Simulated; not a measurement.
**Alloy of Al2O3 and Cr2O3 (6 of 48 Al sites exchanged), 120 atoms**

How does this alloy cell relax, and what gap do PBEsol give?

All numbers are computed with an electronic-structure code (PAW, plane waves).

## Step 1: Starting point

120 atoms (42 Al, 6 Cr, 72 O); a = 9.564 Å, b = 9.564 Å, c = 13.099 Å, α = 90.00°, β = 90.00°, γ = 120.00°. All atoms were shaken off their sites by about 0.02 Å along each axis. Starting moments add up to 6 μB.

Steps to follow: (2) PBEsol cell relaxation at the single k point (¼, ¼, ¼), on 1 × NVIDIA H100 80GB HBM3 with 2 threads of AMD EPYC 7R13.

## Step 2: Relaxing cell and atoms with PBEsol

in.yaml

```yaml
crystal:
  lattice:
    - [9.564283, 0.000000, 0.000000]
    - [-4.782141, 8.282912, 0.000000]
    - [0.000000, 0.000000, 13.099423]
  atoms:
    - { symbol: Al, position: [0.333611, 0.165895, 0.186531] }
    - { symbol: Al, position: [0.333471, 0.670767, 0.185174] }
    - { symbol: Al, position: [0.838350, 0.666718, 0.181948] }
    - { symbol: Al, position: [0.167930, 0.334707, 0.017303] }
    - { symbol: Al, position: [0.167805, 0.835284, 0.015277] }
    - { symbol: Al, position: [0.666030, 0.332978, 0.016343] }
    - { symbol: Al, position: [0.166319, 0.334277, 0.313986] }
    - { symbol: Al, position: [0.170847, 0.835302, 0.316571] }
    - { symbol: Al, position: [0.668064, 0.333468, 0.313521] }
    - { symbol: Al, position: [0.666332, 0.840098, 0.316438] }
    - { symbol: Al, position: [0.169622, 0.333232, 0.518617] }
    - { symbol: Al, position: [0.666465, 0.334902, 0.516875] }
    - { symbol: Al, position: [0.667463, 0.833810, 0.514578] }
    - { symbol: Al, position: [0.000534, 0.000610, 0.350805] }
    - { symbol: Al, position: [0.000762, 0.498585, 0.349385] }
    - { symbol: Al, position: [0.501280, 0.500525, 0.346428] }
    - { symbol: Al, position: [0.999495, 0.001266, 0.147907] }
    - { symbol: Al, position: [0.000537, 0.498427, 0.148946] }
    - { symbol: Al, position: [0.498910, 0.998706, 0.148877] }
    - { symbol: Al, position: [0.000292, 0.003517, 0.648805] }
    - { symbol: Al, position: [0.998667, 0.501059, 0.649852] }
    - { symbol: Al, position: [0.500760, 0.000226, 0.649385] }
    - { symbol: Al, position: [0.497881, 0.498603, 0.646696] }
    - { symbol: Al, position: [0.000460, 0.997861, 0.851871] }
    - { symbol: Al, position: [0.999189, 0.500417, 0.852864] }
    - { symbol: Al, position: [0.495464, 0.001431, 0.849642] }
    - { symbol: Al, position: [0.500344, 0.500156, 0.851409] }
    - { symbol: Al, position: [0.330978, 0.167860, 0.684418] }
    - { symbol: Al, position: [0.333826, 0.666596, 0.683754] }
    - { symbol: Al, position: [0.834101, 0.170474, 0.685389] }
    - { symbol: Al, position: [0.835672, 0.668411, 0.684503] }
    - { symbol: Al, position: [0.332401, 0.166021, 0.484948] }
    - { symbol: Al, position: [0.334815, 0.668228, 0.482261] }
    - { symbol: Al, position: [0.833472, 0.168798, 0.483031] }
    - { symbol: Al, position: [0.331651, 0.164217, 0.980491] }
    - { symbol: Al, position: [0.332392, 0.667059, 0.982027] }
    - { symbol: Al, position: [0.832261, 0.168487, 0.980743] }
    - { symbol: Al, position: [0.834013, 0.664933, 0.981606] }
    - { symbol: Al, position: [0.167774, 0.335981, 0.818435] }
    - { symbol: Al, position: [0.164397, 0.834179, 0.814992] }
    - { symbol: Al, position: [0.667926, 0.331505, 0.813341] }
    - { symbol: Al, position: [0.666672, 0.835575, 0.816972] }
    - { symbol: Cr, position: [0.837228, 0.164781, 0.184121], spin: 3 }
    - { symbol: Cr, position: [0.668148, 0.831911, 0.017551], spin: 3 }
    - { symbol: Cr, position: [0.169113, 0.834183, 0.516125], spin: 3 }
    - { symbol: Cr, position: [0.500749, 0.000182, 0.350441], spin: 3 }
    - { symbol: Cr, position: [0.501950, 0.501843, 0.146887], spin: -3 }
    - { symbol: Cr, position: [0.833607, 0.667872, 0.482548], spin: -3 }
    - { symbol: O, position: [0.155405, 0.997319, 0.246358] }
    - { symbol: O, position: [0.152299, 0.499171, 0.251330] }
    - { symbol: O, position: [0.654972, 0.002946, 0.249239] }
    - { symbol: O, position: [0.652864, 0.500700, 0.251191] }
    - { symbol: O, position: [0.332466, 0.013636, 0.082506] }
    - { symbol: O, position: [0.334777, 0.508792, 0.083335] }
    - { symbol: O, position: [0.830009, 0.009780, 0.084625] }
    - { symbol: O, position: [0.832197, 0.511814, 0.081788] }
    - { symbol: O, position: [0.997919, 0.148739, 0.250765] }
    - { symbol: O, position: [0.000043, 0.653329, 0.248861] }
    - { symbol: O, position: [0.501685, 0.154620, 0.250180] }
    - { symbol: O, position: [0.496099, 0.651151, 0.249539] }
    - { symbol: O, position: [0.345056, 0.344144, 0.250491] }
    - { symbol: O, position: [0.342972, 0.842633, 0.249087] }
    - { symbol: O, position: [0.840757, 0.343847, 0.248956] }
    - { symbol: O, position: [0.843429, 0.843298, 0.248099] }
    - { symbol: O, position: [0.183568, 0.166024, 0.080300] }
    - { symbol: O, position: [0.183750, 0.670522, 0.084382] }
    - { symbol: O, position: [0.682596, 0.165971, 0.083541] }
    - { symbol: O, position: [0.680399, 0.670624, 0.085741] }
    - { symbol: O, position: [0.181140, 0.013249, 0.581901] }
    - { symbol: O, position: [0.178971, 0.513006, 0.584437] }
    - { symbol: O, position: [0.679414, 0.013111, 0.581519] }
    - { symbol: O, position: [0.677587, 0.508275, 0.579959] }
    - { symbol: O, position: [0.167295, 0.181082, 0.415950] }
    - { symbol: O, position: [0.161880, 0.678836, 0.416256] }
    - { symbol: O, position: [0.667769, 0.181507, 0.417006] }
    - { symbol: O, position: [0.665146, 0.679941, 0.416753] }
    - { symbol: O, position: [0.010072, 0.334141, 0.417696] }
    - { symbol: O, position: [0.014735, 0.831958, 0.416500] }
    - { symbol: O, position: [0.511148, 0.332158, 0.415057] }
    - { symbol: O, position: [0.514481, 0.836568, 0.416021] }
    - { symbol: O, position: [0.011328, 0.178308, 0.916644] }
    - { symbol: O, position: [0.016641, 0.684187, 0.916028] }
    - { symbol: O, position: [0.511609, 0.183586, 0.916646] }
    - { symbol: O, position: [0.512514, 0.682674, 0.917734] }
    - { symbol: O, position: [0.998362, 0.344448, 0.748904] }
    - { symbol: O, position: [0.000337, 0.845931, 0.748555] }
    - { symbol: O, position: [0.501638, 0.351212, 0.751847] }
    - { symbol: O, position: [0.497876, 0.846330, 0.751389] }
    - { symbol: O, position: [0.490784, 0.319148, 0.085434] }
    - { symbol: O, position: [0.485802, 0.818666, 0.082413] }
    - { symbol: O, position: [0.986889, 0.322061, 0.083738] }
    - { symbol: O, position: [0.990468, 0.819219, 0.082146] }
    - { symbol: O, position: [0.483342, 0.162301, 0.584390] }
    - { symbol: O, position: [0.487163, 0.666185, 0.585150] }
    - { symbol: O, position: [0.984787, 0.164407, 0.583309] }
    - { symbol: O, position: [0.987094, 0.669136, 0.584611] }
    - { symbol: O, position: [0.334208, 0.321609, 0.584049] }
    - { symbol: O, position: [0.333221, 0.818806, 0.582267] }
    - { symbol: O, position: [0.835608, 0.317273, 0.584376] }
    - { symbol: O, position: [0.834614, 0.818645, 0.582743] }
    - { symbol: O, position: [0.322431, 0.491496, 0.416189] }
    - { symbol: O, position: [0.323254, 0.985970, 0.416865] }
    - { symbol: O, position: [0.820767, 0.489855, 0.413887] }
    - { symbol: O, position: [0.816124, 0.983794, 0.417056] }
    - { symbol: O, position: [0.318339, 0.331954, 0.920567] }
    - { symbol: O, position: [0.317928, 0.832024, 0.919617] }
    - { symbol: O, position: [0.818116, 0.332473, 0.915643] }
    - { symbol: O, position: [0.813111, 0.829993, 0.917725] }
    - { symbol: O, position: [0.346022, 0.997606, 0.750791] }
    - { symbol: O, position: [0.345112, 0.496658, 0.751060] }
    - { symbol: O, position: [0.848299, 0.004329, 0.749207] }
    - { symbol: O, position: [0.849448, 0.501288, 0.748109] }
    - { symbol: O, position: [0.152083, 0.155259, 0.749059] }
    - { symbol: O, position: [0.151992, 0.654633, 0.750380] }
    - { symbol: O, position: [0.653213, 0.152680, 0.751697] }
    - { symbol: O, position: [0.651217, 0.652598, 0.751863] }
    - { symbol: O, position: [0.166016, 0.486942, 0.916127] }
    - { symbol: O, position: [0.161610, 0.983012, 0.915297] }
    - { symbol: O, position: [0.663964, 0.483244, 0.919702] }
    - { symbol: O, position: [0.664379, 0.985501, 0.917076] }
  symmetry: { detect: false }
kpoints:
  mp_grid: { grid: [1, 1, 1], shift: [0.25, 0.25, 0.25] }
hamiltonian:
  xc: pbesol
magnetization:
  spin_polarized: true
scf:
  occupations: { method: fermi_dirac, width: 0.01 }
relax:
  f_tol: 0.03
  max_steps: 80
  escape_saddle: false
  adjacent_minimum: "off"
  cell: { fix: [alpha, beta, gamma] }
output:
  forces: true
  eigenvalues: true
  populations: true
  write_density: true
  write_potential: true
  elf: true
  volumetric_format: npy
```

The run is started by

```bash
$ dft run in.yaml --threads 2 --pin off --max-ram 61750MiB --runs-dir r --events-out ev --progress --plain --backend cuda --devices 0, --max-vram 37GiB
```

What it wrote, cut to the lines that bear on the results:

```text
Pseudopotentials: kind: paw
Functional definition: PBEsol
[...]
Crystal: 120 atoms, lattice volume = 1037.738 Å³
Basis set: ecut = 420 eV, 20275 PW (Γ), exchange–correlation on 128×128×180 points (8 copies of the dense FFT grid, shifted against one another)
Bands: 450, of which v1, the nominal top of the filled ones, is band 321 counted from 1 (320 counted from 0)
Symmetry: 1 space group operations
k-points: 1
[...]
Starting moments: Σ|m| = 18 μB on 6 of 120 sites
[...]
--- Forces (eV/Å), atoms counted from 1 ---
  atom   1  Al     0.00106331    -0.00048737     0.00140984
  atom   2  Al     0.00002446    -0.00033793     0.00156183
[... 1 atom left out ...]
  atom   4  Al    -0.00034156     0.00070424     0.00192506
  atom   5  Al    -0.00069458    -0.00015926     0.00217345
[... 13 atoms left out ...]
  atom  19  Al    -0.00215726     0.00023043     0.00149632
[... 2 atoms left out ...]
  atom  22  Al    -0.00027225    -0.00049435    -0.00258439
  atom  23  Al     0.00056170    -0.00057977    -0.00192714
[... 24 atoms left out ...]
  atom  48  Cr     0.00035333     0.00291901     0.00097461
[... 2 atoms left out ...]
[...]
[... 26 atoms left out ...]
[...]
[... 42 atoms left out ...]
[...]
--- Stress (GPa, compression-positive) ---
        0.056483      -0.094931      -0.066328
       -0.094933      -0.049666      -0.122452
       -0.066330      -0.122469       0.003657
  P = ⅓ Tr σ = 0.0035 GPa (0.035 kbar)
--- Band table (eV) ---
[...]
--- Relaxed structure (6 steps of the walk, 6 accepted, 2 SCFs on fresh bases) ---
  F+E_penalty+E_count = -82676.09514382 eV   max|allowed force component| = 2.946e-3 eV/Å   (the final SCF, on the basis selected at the relaxed cell)
  cell:  # Å, volume = 1042.7061 Å³
    - [9.588589185365812, -0.0023565647307732585, 1.8768155642993755e-112]
    - [-4.796334936323167, 8.312213765268375, -3.752653069967162e-112]
    - [2.570522115431049e-112, -4.450728286880134e-112, 13.084347765099345]
  atoms:
    - { symbol: Al, position: [0.33354626110419777, 0.1675784354252033, 0.18365034931316832] }
    - { symbol: Al, position: [0.3311758210324284, 0.6652934199651274, 0.18410922168726268] }
[... 118 atoms left out ...]
--- Löwdin populations: 120 sites ---
  site symbol       q [e]    m [muB]
     0     Al      1.7634    -0.0023
     1     Al      1.7650     0.0011
[... 118 atoms left out ...]
  spilling = 0.007316 (of n_electrons = 642.000000)
```

Run time: 50 s. Hardware: 1 × NVIDIA H100 80GB HBM3 with 2 threads of AMD EPYC 7R13, shared host; peak host memory 1.5 GiB.

Step by step (solves on a freshly chosen basis count as rows, and their energies jump a little):

| accepted step | energy change (eV) | largest force component (eV/Å) | SCF cycles | pressure (GPa) |
| --- | --- | --- | --- | --- |
| 1 | 0.000 | 2.413 | 15 | 2.24 |
| 2 | -1.805 | 1.112 | 7 | 0.75 |
| 3 | -2.564 | 0.314 | 7 | 0.01 |
| 4 | -2.611 | 0.100 | 7 | -0.02 |
| 5 | -2.615 | 0.018 | 7 | 0.04 |
| 6 | -2.643 | 0.018 | 5 | 0.09 |
| 7 | -2.641 | 0.003 | 7 | 0.00 |
| 8 | -2.643 | 0.003 | 4 | 0.00 |

Largest shifts, less the median shift:

| atom | shift (Å) | dx | dy | dz |
| --- | --- | --- | --- | --- |
| O55 | 0.112 | 0.071 | 0.071 | -0.048 |
| O96 | 0.106 | 0.000 | -0.071 | 0.078 |
| O54 | 0.105 | -0.092 | 0.045 | -0.020 |
| Al16 | 0.104 | -0.006 | -0.008 | 0.104 |
| O102 | 0.099 | -0.094 | 0.028 | -0.013 |
| O68 | 0.096 | 0.084 | -0.033 | -0.032 |
| O78 | 0.093 | -0.029 | 0.052 | -0.071 |
| O51 | 0.091 | -0.008 | -0.088 | -0.018 |

|  | before | after | change |
| --- | --- | --- | --- |
| a (Å) | 9.564 | 9.589 | +0.25 % |
| b (Å) | 9.564 | 9.597 | +0.34 % |
| c (Å) | 13.099 | 13.084 | -0.12 % |
| volume (Å³/atom) | 8.648 | 8.689 | +0.48 % |

Bonds in the relaxed cell, counted within a distance cut:

| pair | count | mean (Å) | spread (Å) | least | most |
| --- | --- | --- | --- | --- | --- |
| Al–O | 252 | 1.921 | 0.058 | 1.841 | 2.016 |
| Cr–O | 36 | 1.966 | 0.026 | 1.920 | 2.009 |

Top filled level 10.088 eV, lowest empty level 12.273 eV: 2.19 eV apart at the single k point (¼, ¼, ¼).

Largest Löwdin moments: Cr43 +2.84, Cr46 +2.84, Cr44 +2.80, Cr47 -2.80, Cr45 +2.75, Cr48 -2.73.

Density in the ac plane at y = 0.666 (fractional), which holds Al and Cr and O.

Ten even steps from ' ' (0.04 e/Å³) to '@' (19.19 e/Å³):
```
..                ..                
--..            ..--..              
                                    
                                    
    ..--..            ..--..        
                                    
                                    
--              ..--              ::
..              ....                
                            ::@@::  
      ..                ..    --..  
    ..--              ..--          
                                    
                                    
--..            ..--..            ..
                                    
                                    
      --..              ::::        
      ::..              ....        
                                    
```
Columns run along a and rows up along c, over one cell in 18 and 20 even steps from the bottom left corner. Atoms in the plane (fractional): Al at (0.33, 0.18), Al at (0.83, 0.19), Al at (0.33, 0.69), Al at (0.83, 0.69), Al at (0.33, 0.48), Al at (0.33, 0.98), Al at (0.83, 0.98), Cr at (0.84, 0.49), O at (0.00, 0.25), O at (0.50, 0.25), O at (0.18, 0.08), O at (0.69, 0.08), O at (0.17, 0.41), O at (0.66, 0.42), O at (0.01, 0.92), O at (0.51, 0.91), O at (0.49, 0.58), O at (0.98, 0.59), O at (0.15, 0.75), O at (0.65, 0.75).

ELF in the same plane.

Ten even steps from ' ' (0.00) to '@' (0.96):
```
##%%--        ==%%##%%::        --%%
++%%==    ..  ++%%==%%--    ..  ==%%
**==....        ==##==....        ==
  ::##%%**..        ..##%%**..      
  ==##--%%++  ..    ==##--%%++  ..  
  ..##%%##..        ::##%%##..      
##--          --####--          ==%%
==%%..    ....++##++%%::    ....**##
%%++..    ....++%%####..      ..::%%
..  ..::..      ----  ::--  ##@@%%  
  --%%##%%==        --%%####--%%==  
  ==%%==%%==  ..    ==%%++%%::      
....++##==        ....==**--        
%%##..        ::##%%##..        ..**
--##==    ..  **%%--%%==    ..  ++%%
%%##::        ::##%%##..        ..##
..  --**##::      ..  ::####--      
  ::%%++%%++....    ..##**##**....  
  ..####%%++....    ..**##%%**....  
--....--==      ..::..  ::--      ..
```
Columns run along a and rows up along c, over one cell in 18 and 20 even steps from the bottom left corner. Atoms in the plane (fractional): Al at (0.33, 0.18), Al at (0.83, 0.19), Al at (0.33, 0.69), Al at (0.83, 0.69), Al at (0.33, 0.48), Al at (0.33, 0.98), Al at (0.83, 0.98), Cr at (0.84, 0.49), O at (0.00, 0.25), O at (0.50, 0.25), O at (0.18, 0.08), O at (0.69, 0.08), O at (0.17, 0.41), O at (0.66, 0.42), O at (0.01, 0.92), O at (0.51, 0.91), O at (0.49, 0.58), O at (0.98, 0.59), O at (0.15, 0.75), O at (0.65, 0.75).

Both are smooth PAW fields of the valence electrons: close to the nuclei they are not physical.

Spin density (up less down) in the ac plane at y = 0.666 (fractional), which holds Al and Cr and O.

Ten even steps from ' ' (-3.72 e/Å³) to '@' (0.04 e/Å³):
```
@@@@@@@@@@@@@@@@@@@@@@@@@@@@@@@@@@@@
@@@@@@@@@@@@@@@@@@@@@@@@@@@@@@@@@@@@
@@@@@@@@@@@@@@@@@@@@@@@@@@@@@@@@@@@@
@@@@@@@@@@@@@@@@@@@@@@@@@@@@@@@@@@@@
@@@@@@@@@@@@@@@@@@@@@@@@@@@@@@@@@@@@
@@@@@@@@@@@@@@@@@@@@@@@@@@@@@@@@@@@@
@@@@@@@@@@@@@@@@@@@@@@@@@@@@@@@@@@@@
@@@@@@@@@@@@@@@@@@@@@@@@@@@@@@@@@@@@
@@@@@@@@@@@@@@@@@@@@@@@@@@@@@@%%@@@@
@@@@@@@@@@@@@@@@@@@@@@@@@@@@**  ##@@
@@@@@@@@@@@@@@@@@@@@@@@@@@@@@@++%%@@
@@@@@@@@@@@@@@@@@@@@@@@@@@@@@@@@@@@@
@@@@@@@@@@@@@@@@@@@@@@@@@@@@@@@@@@@@
@@@@@@@@@@@@@@@@@@@@@@@@@@@@@@@@@@@@
@@@@@@@@@@@@@@@@@@@@@@@@@@@@@@@@@@@@
@@@@@@@@@@@@@@@@@@@@@@@@@@@@@@@@@@@@
@@@@@@@@@@@@@@@@@@@@@@@@@@@@@@@@@@@@
@@@@@@@@@@@@@@@@@@@@@@@@@@@@@@@@@@@@
@@@@@@@@@@@@@@@@@@@@@@@@@@@@@@@@@@@@
@@@@@@@@@@@@@@@@@@@@@@@@@@@@@@@@@@@@
```
Columns run along a and rows up along c, over one cell in 18 and 20 even steps from the bottom left corner. Atoms in the plane (fractional): Al at (0.33, 0.18), Al at (0.83, 0.19), Al at (0.33, 0.69), Al at (0.83, 0.69), Al at (0.33, 0.48), Al at (0.33, 0.98), Al at (0.83, 0.98), Cr at (0.84, 0.49), O at (0.00, 0.25), O at (0.50, 0.25), O at (0.18, 0.08), O at (0.69, 0.08), O at (0.17, 0.41), O at (0.66, 0.42), O at (0.01, 0.92), O at (0.51, 0.91), O at (0.49, 0.58), O at (0.98, 0.59), O at (0.15, 0.75), O at (0.65, 0.75).

The highest ELF values outside the cores: 0.88 on the O–Al line, 0.7 Å from O; 0.87 in the shell around O, 0.6 Å from O; 0.85 beside O, off the lines to its neighbours, 0.6 Å from O.

## Step 3: Results

| level | time | top filled to lowest empty (eV) | moment (μB) |
| --- | --- | --- | --- |
| PBEsol, relaxation | 50 s (GPU) | 2.19 | 6.00 |

| quantity | value |
| --- | --- |
| relaxation | 8 recorded steps, 2.64 eV gained |
| largest shift | 0.11 Å (O55) |
| relaxed cell | a = 9.589 Å, b = 9.597 Å, c = 13.084 Å, α = 90.00°, β = 90.00°, γ = 120.00° |
| mean bonds | Al–O 1.921, Cr–O 1.966 Å |
| largest local moment | +2.84 μB on Cr |

The relaxation lowers the energy by 2.64 eV; the largest shift is 0.11 Å (O55), while the volume changes by +0.5 %. The mean lengths of the listed bonds run from Al–O 1.92 Å to Cr–O 1.97 Å. With one k point the spacing samples only the states that fold onto it, so it can exceed the gap over the zone.
